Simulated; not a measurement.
# H2O on graphene monolayer: molecular dynamics, part 3 of 3

Aim: see how the atoms of the slab or sheet move when hot. The start is relaxed first. Runs: 180 steps of 0.5 fs under a Langevin thermostat at 300 K; 260 steps of 0.75 fs under a Nosé-Hoover thermostat at 450 K. The slab cell is 3×3, 1 layer thick, and the adsorbate is set down on it by hand.

DFT LDA, plane waves, PAW, scalar-relativistic, no spin polarisation. The steps go on from the part before.

**11. Positions and forces**

Extended XYZ, with forces in eV/Å:

```xyz
21
Lattice="7.398 0.000 0.000 -3.699 6.407 0.000 0.000 0.000 11.000" Properties=species:S:1:pos:R:3:forces:R:3 pbc="T T T" time_fs=39.0 T=367 dE=0.3659
C     0.028    0.104    0.766   -0.172   -2.620    0.287
C     1.263    0.741    0.767    0.594    1.412   -0.037
C    -1.165    2.163    0.830   -1.313    5.431   -0.292
C     0.025    2.950    0.790    0.921   -2.270   -0.274
C    -2.446    4.384    0.802   -1.329   -0.213   -0.292
C    -1.221    5.044    0.769    0.791    1.694    0.047
C     2.524    0.065    0.775   -0.707   -0.455    0.042
C     3.732    0.774    0.807    1.716    0.595   -0.117
C     1.284    2.154    0.751   -0.563    1.738    0.094
C     2.496    2.881    0.729   -0.130    1.069    0.499
C     0.019    4.370    0.736   -0.057   -1.122    0.150
C     1.257    5.064    0.704   -1.599    0.935    0.498
C     5.018    0.065    0.788   -2.300    0.417   -0.187
C     6.209    0.805    0.810   -0.113   -1.519   -0.155
C     3.779    2.218    0.807   -1.601    0.113   -0.466
C     4.964    3.000    0.789    0.938   -3.775    0.556
C     2.420    4.349    0.740    3.587   -2.044   -0.096
C     3.651    5.064    0.782    1.321    0.618   -0.147
O     5.244    3.135    4.200    0.439   -0.824   -0.371
H     5.769    2.311    4.030   -0.418    0.745    0.244
H     4.721    3.221    3.382   -0.009    0.076    0.021
21
Lattice="7.398 0.000 0.000 -3.699 6.407 0.000 0.000 0.000 11.000" Properties=species:S:1:pos:R:3:forces:R:3 pbc="T T T" time_fs=78.0 T=377 dE=0.6850
C     0.017    0.071    0.785    2.146    2.201   -0.054
C     1.290    0.785    0.830   -1.275    0.224   -0.794
C    -1.219    2.190    0.868    0.425   -1.052   -1.048
C     0.006    2.907    0.789   -0.227    1.288    0.659
C    -2.398    4.367    0.756    0.433   -0.448    0.503
C    -1.136    5.077    0.836   -1.133   -1.846   -0.467
C     2.510    0.055    0.769   -1.390    1.218    0.344
C     3.706    0.756    0.708    0.916    0.827    0.797
C     1.188    2.210    0.755    3.864    0.188    0.287
C     2.486    2.960    0.737    1.016   -1.343    0.242
C     0.081    4.361    0.847   -1.049   -1.524   -0.587
C     1.306    5.057    0.771    0.450    0.459    0.013
C     4.918    0.070    0.751    2.152   -1.156   -0.335
C     6.200    0.709    0.756   -1.651    3.586    0.842
C     3.710    2.147    0.789   -0.392    3.510   -0.701
C     4.986    2.903    0.809   -1.785    0.485    0.070
C     2.587    4.412    0.725   -2.494   -1.912    0.064
C     3.799    5.142    0.707   -0.002   -4.698    0.282
O     5.068    3.149    4.120   -0.611    0.538    0.487
H     5.430    2.629    4.852    0.204   -0.150   -0.282
H     5.476    2.894    3.288    0.403   -0.396   -0.320
21
Lattice="7.398 0.000 0.000 -3.699 6.407 0.000 0.000 0.000 11.000" Properties=species:S:1:pos:R:3:forces:R:3 pbc="T T T" time_fs=117.0 T=451 dE=0.6397
C     0.073    0.066    0.761   -1.176    0.279    0.090
C     1.274    0.765    0.774    1.339    0.670   -0.102
C    -1.164    2.200    0.733    1.482   -0.550   -0.815
C     0.096    2.945    0.766   -1.805   -0.061    0.300
C    -2.409    4.346    0.778   -0.981   -0.695    0.242
C    -1.234    5.088    0.771    0.804   -2.047   -0.335
C     2.511    0.054    0.746    0.071    2.285    0.777
C     3.761    0.753    0.798   -0.587    1.865    0.111
C     1.340    2.197    0.844   -3.589   -0.374   -0.695
C     2.489    2.884    0.851    3.616    2.771   -0.190
C     0.000    4.408    0.767    2.526   -1.942    0.151
C     1.258    5.114    0.810    0.638   -3.586    0.724
C     5.012    0.077    0.886   -1.083    1.164   -1.841
C     6.212    0.745    0.671    1.259    1.878    1.894
C     3.771    2.224    0.769   -0.719   -2.380    0.081
C     5.011    2.869    0.689   -0.840    2.782    1.036
C     2.509    4.352    0.875   -0.794    0.233   -0.256
C     3.750    5.077    0.890   -0.164   -2.294   -1.069
O     4.919    3.123    3.943    0.194   -0.402   -1.296
H     4.799    3.403    4.847    0.310    0.064    0.749
H     5.802    2.718    3.809   -0.504    0.341    0.445
21
Lattice="7.398 0.000 0.000 -3.699 6.407 0.000 0.000 0.000 11.000" Properties=species:S:1:pos:R:3:forces:R:3 pbc="T T T" time_fs=156.0 T=557 dE=0.4058
C     0.088    0.045    0.856   -1.882    1.745   -0.763
C     1.324    0.722    0.810   -0.727    2.516   -0.168
C    -1.169    2.239    0.891   -0.817    0.488   -1.571
C     0.078    2.918    0.739    0.549   -0.957    1.045
C    -2.436    4.354    0.747    1.246    1.000    1.207
C    -1.161    5.083    0.836   -0.911   -1.016   -0.818
C     2.553    0.103    0.798    0.804   -2.164    0.351
C     3.801    0.818    0.801   -0.882   -0.866    0.583
C     1.330    2.167    0.751   -1.250    0.469    0.322
C     2.551    2.891    0.812   -1.527    0.872   -0.536
C     0.042    4.302    0.795    1.208    1.812   -0.441
C     1.304    5.018    0.743   -1.245    1.124    0.924
C     4.988    0.064    0.852    1.340    0.819   -1.267
C     6.218    0.870    0.790    0.708   -4.247    1.504
C     3.770    2.222    0.843    0.968   -0.655   -0.315
C     4.973    2.949    0.823    1.285   -0.145    0.139
C     2.503    4.317    0.777    0.794   -0.089    0.168
C     3.734    5.065    0.818    0.344   -0.711   -0.409
O     4.777    3.086    3.737   -0.655    1.915    0.820
H     4.488    3.993    4.106    0.487   -1.784   -0.804
H     5.597    2.917    4.226    0.162   -0.125    0.027
21
Lattice="7.398 0.000 0.000 -3.699 6.407 0.000 0.000 0.000 11.000" Properties=species:S:1:pos:R:3:forces:R:3 pbc="T T T" time_fs=195.0 T=381 dE=0.8358
C     0.068    0.093    0.859    1.899   -1.361   -0.891
C     1.315    0.850    0.861   -1.338   -2.033   -0.158
C    -1.189    2.224    0.911   -0.219   -1.866   -1.343
C     0.065    2.893    0.834   -0.214    1.026    0.838
C    -2.339    4.306    0.782   -0.529   -0.155    0.660
C    -1.156    5.018    0.865    2.328    1.893   -0.395
C     2.507    0.100    0.812    0.857   -1.489    0.247
C     3.747    0.826    0.761    0.407   -3.226    0.791
C     1.291    2.268    0.849    1.649   -0.753   -0.402
C     2.564    2.978    0.786   -2.191   -2.923   -0.108
C     0.142    4.297    0.874   -2.958    1.308   -0.581
C     1.329    4.992    0.784    1.317    2.976    0.586
C     4.994    0.097    0.844   -0.779   -1.636   -1.269
C     6.221    0.769    0.784    0.167    1.017    1.549
C     3.718    2.192    0.769    2.093    2.162    0.297
C     4.965    2.887    0.846    1.412   -0.488   -0.497
C     2.607    4.336    0.745   -0.609    1.709    0.248
C     3.879    5.001    0.763   -3.271    3.798    0.238
O     4.619    3.077    3.609    0.633   -0.479    2.107
H     4.672    3.820    3.034   -0.151    1.280   -1.526
H     5.106    3.464    4.384   -0.504   -0.760   -0.390
```

On run 2: Against a set 450 K the second half averages 466 K with a spread of 73 K (in equilibrium 21 atoms would scatter by about 82 K, over a far longer run). The conserved energy strays from its start by at most 0.48 meV/atom, 0.9 % of the mean kinetic energy, so a step of 0.75 fs is short enough over this time. By the end 1 of 21 atoms (1 H) stand more than 0.99 Å from where they began, which a hop or a large turn of a group can both give.

**12. Summary of results**

This closing draws on all 3 parts.

| quantity | value |
| --- | --- |
| relaxation of the start | 16 moves, 5.596 eV lower |
| run 1: length | 180 steps of 0.5 fs |
| run 1: temperature, first and last step | 286 and 176 K |
| run 1: temperature, second half | mean 192 K, from 138 to 242 K |
| run 1: potential energy, second half | +22 meV/atom from this run's first step |
| run 1: mean square displacement, second half | H 0.488, O 0.142, C 0.004 Å² |
| run 2: length | 260 steps of 0.75 fs |
| run 2: temperature, first and last step | 450 and 381 K |
| run 2: temperature, second half | mean 466 K, from 309 to 623 K |
| run 2: potential energy, second half | +30 meV/atom from this run's first step |
| run 2: largest change of the conserved energy | 0.48 meV/atom |
| run 2: mean square displacement, second half | H 2.6, O 0.504, C 0.010 Å² |

In words: Mean temperatures of the second halves: 192 K, 466 K. In the last run: by the end 1 of 21 atoms (1 H) stand more than 0.99 Å from where they began, which a hop or a large turn of a group can both give. Averages from a run of 195 fs with 21 atoms are rough. The nuclei move classically, without zero-point motion, which matters most for hydrogen. Accuracy level and mesh were kept low to afford the steps.

Wall times with 21 atoms in the input: LDA relaxation, 2.1 min; LDA dynamics run (2 runs), 14 to 20 min each. They ran on one thread of Arm Neoverse V1. Launch command: `dft run input.yaml --threads 1 --pin off --max-ram 3072MiB --backend cpu --events-out ev --progress --plain --runs-dir out`. Each time covers all that its run computed. The hosts were shared, and the program was a development build.
